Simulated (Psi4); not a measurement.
# C2H4ClI (1-chloro-2-iodoethane) at B2PLYP/def2-SVP (core potential, density fitting for correlation)

What is the vertical singlet–triplet gap of C2H4ClI (1-chloro-2-iodoethane) at B2PLYP/def2-SVP (core potential, density fitting for correlation)? 

The calculation is run with Psi4 1.11.

1 further run of the same task is left out (set aside as unsound or not needed). Runs told in other sessions of the task aren't counted.

## 1. The system as given

The species is C2H4ClI (8 atoms), meant as a singlet with charge 0. As SMILES, `ClCCI`. Geometry: relaxed at PBE0-D4/def2-TZVP. This is one conformer, not always the lowest.

Bond lengths: Cl1–C2 1.788 Å, C2–C3 1.502 Å, C3–I4 2.143 Å, C2–H5 1.088 Å, C2–H6 1.088 Å, C3–H7 1.087 Å, C3–H8 1.087 Å. Some angles: Cl1–C2–C3 109.1°, C2–C3–I4 109.5°, Cl1–C2–H5 107.2°, Cl1–C2–H6 107.2°, C3–C2–H5 111.9°, C3–C2–H6 111.9°, C2–C3–H7 112.2°, C2–C3–H8 112.2°, I4–C3–H7 106.3°, I4–C3–H8 106.3°.

## 2. The energy at B2PLYP/def2-SVP (core potential, density fitting for correlation)

Contents of calc.inp:

```
memory 2.2 GB

molecule {
  Cl     3.82259470    -1.51111950    -0.62965674
  C      1.30810622     0.62924100     0.09006435
  C     -1.16958929    -0.73848607    -0.12740534
  I     -4.19936829     1.80782539     0.73109724
  H      1.63315801     1.32851526     1.99672242
  H      1.44097286     2.19147759    -1.24100204
  H     -1.32154217    -2.28656861     1.21407345
  H     -1.51433203    -1.42088507    -2.03389333
  units au
  symmetry c1
}

set puream true
set e_convergence 1e-09
set d_convergence 1e-08
set scf_type pk
set dft_radial_points 99
set dft_spherical_points 590
set num_frozen_docc 11

e_tot = energy("b2plyp/def2-SVP")
print_variables()
```

Command:

```console
$ psi4 -n 1 calc.inp calc.out
```

calc.out:

```text
[...]
    !!!  WARNING: ECP capability is in beta. Please check occupations closely.  !!!
[...]
  Running in c1 symmetry.
[...]
  Nuclear repulsion =  225.845932677548660
[...]
  Multiplicity = 1
[...]
  Nalpha       = 29
  Nbeta        = 29
[...]
    Number of basis functions: 92
[...]
   @RKS iter   1:  -835.45466185935857   -3.06038e+00   5.54063e-03 DIIS/ADIIS
[...]
   @RKS iter  11:  -835.61161469697402   -2.16005e-11   6.88690e-09 DIIS
[...]
    Orbital Energies [Eh]
    ---------------------
    Doubly Occupied:
       1A   -102.872696     2A    -10.699076     3A    -10.690115
       4A     -9.906713     5A     -7.553281     6A     -7.545996
       7A     -7.545757     8A     -7.214458     9A     -5.170932
      10A     -5.157057    11A     -5.156749    12A     -2.073010
      13A     -2.068081    14A     -2.067777    15A     -2.055144
      16A     -2.055140    17A     -0.988424    18A     -0.881366
      19A     -0.768502    20A     -0.707698    21A     -0.580100
      22A     -0.511720    23A     -0.501058    24A     -0.475844
      25A     -0.403047    26A     -0.359710    27A     -0.359090
      28A     -0.310431    29A     -0.308384
[...]
  @RKS Final Energy:  -835.61161469697402
   => Energetics <=
    Nuclear Repulsion Energy =            225.8459326775486602
    One-Electron Energy =               -1707.5703342327765313
    Two-Electron Energy =                 676.1726618459090332
    DFT Exchange-Correlation Energy =     -30.0598749876552169
    Empirical Dispersion Energy =           0.0000000000000000
    VV10 Nonlocal Energy =                  0.0000000000000000
    Total Energy =                       -835.6116146969740157
[...]
 Multipole Moments:
 ------------------------------------------------------------------------------------
     Multipole            Electronic (a.u.)      Nuclear  (a.u.)        Total (a.u.)
 ------------------------------------------------------------------------------------
 L = 1.  Multiply by 2.5417464519 to convert [e a0] to [Debye]
 Dipole X            :        -82.4929649           82.4248274           -0.0681375
 Dipole Y            :         34.8625615          -34.8083816            0.0541799
 Dipole Z            :         14.1883958          -14.1699103            0.0184855
 Magnitude           :                                                    0.0889937
[...]
```

It took 16 s on 1 thread of AMD EPYC 7B13 (Zen 3), shared host; peak memory 1.3 GiB.

## 3. The triplet, same level

Contents of calc.inp:

```
memory 2.2 GB

molecule {
  0 3
  Cl     3.82259470    -1.51111950    -0.62965674
  C      1.30810622     0.62924100     0.09006435
  C     -1.16958929    -0.73848607    -0.12740534
  I     -4.19936829     1.80782539     0.73109724
  H      1.63315801     1.32851526     1.99672242
  H      1.44097286     2.19147759    -1.24100204
  H     -1.32154217    -2.28656861     1.21407345
  H     -1.51433203    -1.42088507    -2.03389333
  units au
  symmetry c1
  no_reorient
  no_com
}

set {
  basis def2-SVP
  reference uks
  puream true
  e_convergence 1e-09
  d_convergence 1e-08
  scf_type pk
  dft_radial_points 99
  dft_spherical_points 590
  num_frozen_docc 11
  maxiter 100
}

result, w = energy("b2plyp", return_wfn=True)
```

Command:

```console
$ psi4 calc.inp calc.out -n 1
```

calc.out:

```text
[...]
    !!!  WARNING: ECP capability is in beta. Please check occupations closely.  !!!
[...]
  Running in c1 symmetry.
[...]
  Nuclear repulsion =  225.845932677548689
[...]
  Multiplicity = 3
[...]
  Nalpha       = 30
  Nbeta        = 28
[...]
    Number of basis functions: 92
[...]
   @UKS iter   1:  -834.97881366938066   -2.58356e+00   8.22121e-03 ADIIS/DIIS
[...]
   @UKS iter  28:  -835.44468618548126   -9.16316e-11   8.67410e-09 DIIS
[...]
   @S^2 Observed:                2.008094639E+00
[...]
    Orbital Energies [Eh]
    ---------------------
    Alpha Occupied:
       1A   -102.848379     2A    -10.677086     3A    -10.614981
       4A     -9.882738     5A     -7.529551     6A     -7.522043
       7A     -7.521832     8A     -7.262640     9A     -5.222685
      10A     -5.206354    11A     -5.199530    12A     -2.123256
      13A     -2.119252    14A     -2.113802    15A     -2.101376
      16A     -2.100779    17A     -0.967288    18A     -0.885920
      19A     -0.795484    20A     -0.698130    21A     -0.558915
      22A     -0.503432    23A     -0.483531    24A     -0.458468
      25A     -0.418159    26A     -0.388304    27A     -0.351809
      28A     -0.340481    29A     -0.339759    30A     -0.150646
    Alpha Virtual:
[...]
  @UKS Final Energy:  -835.44468618548126
   => Energetics <=
    Nuclear Repulsion Energy =            225.8459326775486886
    One-Electron Energy =               -1707.3038744233349462
    Two-Electron Energy =                 676.0912883594238565
    DFT Exchange-Correlation Energy =     -30.0780327991188727
    Empirical Dispersion Energy =           0.0000000000000000
    VV10 Nonlocal Energy =                  0.0000000000000000
    Total Energy =                       -835.4446861854812596
  UHF NO Occupations:
  HONO-2 :   28  A 1.9979627
  HONO-1 :   29  A 1.0000000
[...]
 Multipole Moments:
 ------------------------------------------------------------------------------------
     Multipole            Electronic (a.u.)      Nuclear  (a.u.)        Total (a.u.)
 ------------------------------------------------------------------------------------
 L = 1.  Multiply by 2.5417464519 to convert [e a0] to [Debye]
 Dipole X            :         38.2649804          -38.9307391           -0.6657587
 Dipole Y            :        -18.2657049           18.6636720            0.3979671
 Dipole Z            :         -7.1395337            7.2851210            0.1455872
 Magnitude           :                                                    0.7891819
[...]
```

It took 52 s on 1 thread of AMD EPYC 7B13 (Zen 3), shared host; peak memory 1.3 GiB.

## 4. Results

At B2PLYP/def2-SVP (core potential, density fitting for correlation), 11 core orbitals frozen:

```
                                                         quantity          value
                                            singlet: total energy  -835.78948 Eh
                       singlet: HOMO energy (SCF part's orbitals)       -8.39 eV
                       singlet: LUMO energy (SCF part's orbitals)        0.47 eV
                     singlet: HOMO–LUMO gap (SCF part's orbitals)        8.86 eV
                                            triplet: total energy  -835.61688 Eh
triplet: HOMO energy (SCF part's orbitals) (highest over α and β)       -4.10 eV
                                                    triplet: ⟨S²⟩          2.008
                 vertical energy of the triplet above the singlet       4.697 eV
```

What this shows: At this shape the triplet lies 4.70 eV (453 kJ/mol) above the singlet.
